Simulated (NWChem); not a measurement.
# trans-dichloroethylene (C2H2Cl2); SMILES Cl/C=C/Cl

Results from NWChem. Pople sets run with spherical d functions. Geometry: optimised at PBE0/def2-SVP. Ions are spin-unrestricted doublets at the neutral geometry; other ion states weren't tried.

```tsv
level	basis functions	vertical ionisation energy, ΔSCF (eV)	−ε(HOMO) (eV)	ΔSCF minus −ε(HOMO) (eV)	relative time
CAM-B3LYP/STO-3G	30	8.87	7.28	1.59	1
CAM-B3LYP/3-21G	48	9.85	8.71	1.14	3
CAM-B3LYP/6-31G*	68	9.59	8.52	1.07	7
CAM-B3LYP/6-31+G*	84	9.69	8.69	1.00	10
CAM-B3LYP/6-311G**	100	9.75	8.75	1.00	20
CAM-B3LYP/6-311++G**	118	9.72	8.73	0.99	30
```

Relative times are rough (shared machine, one core).
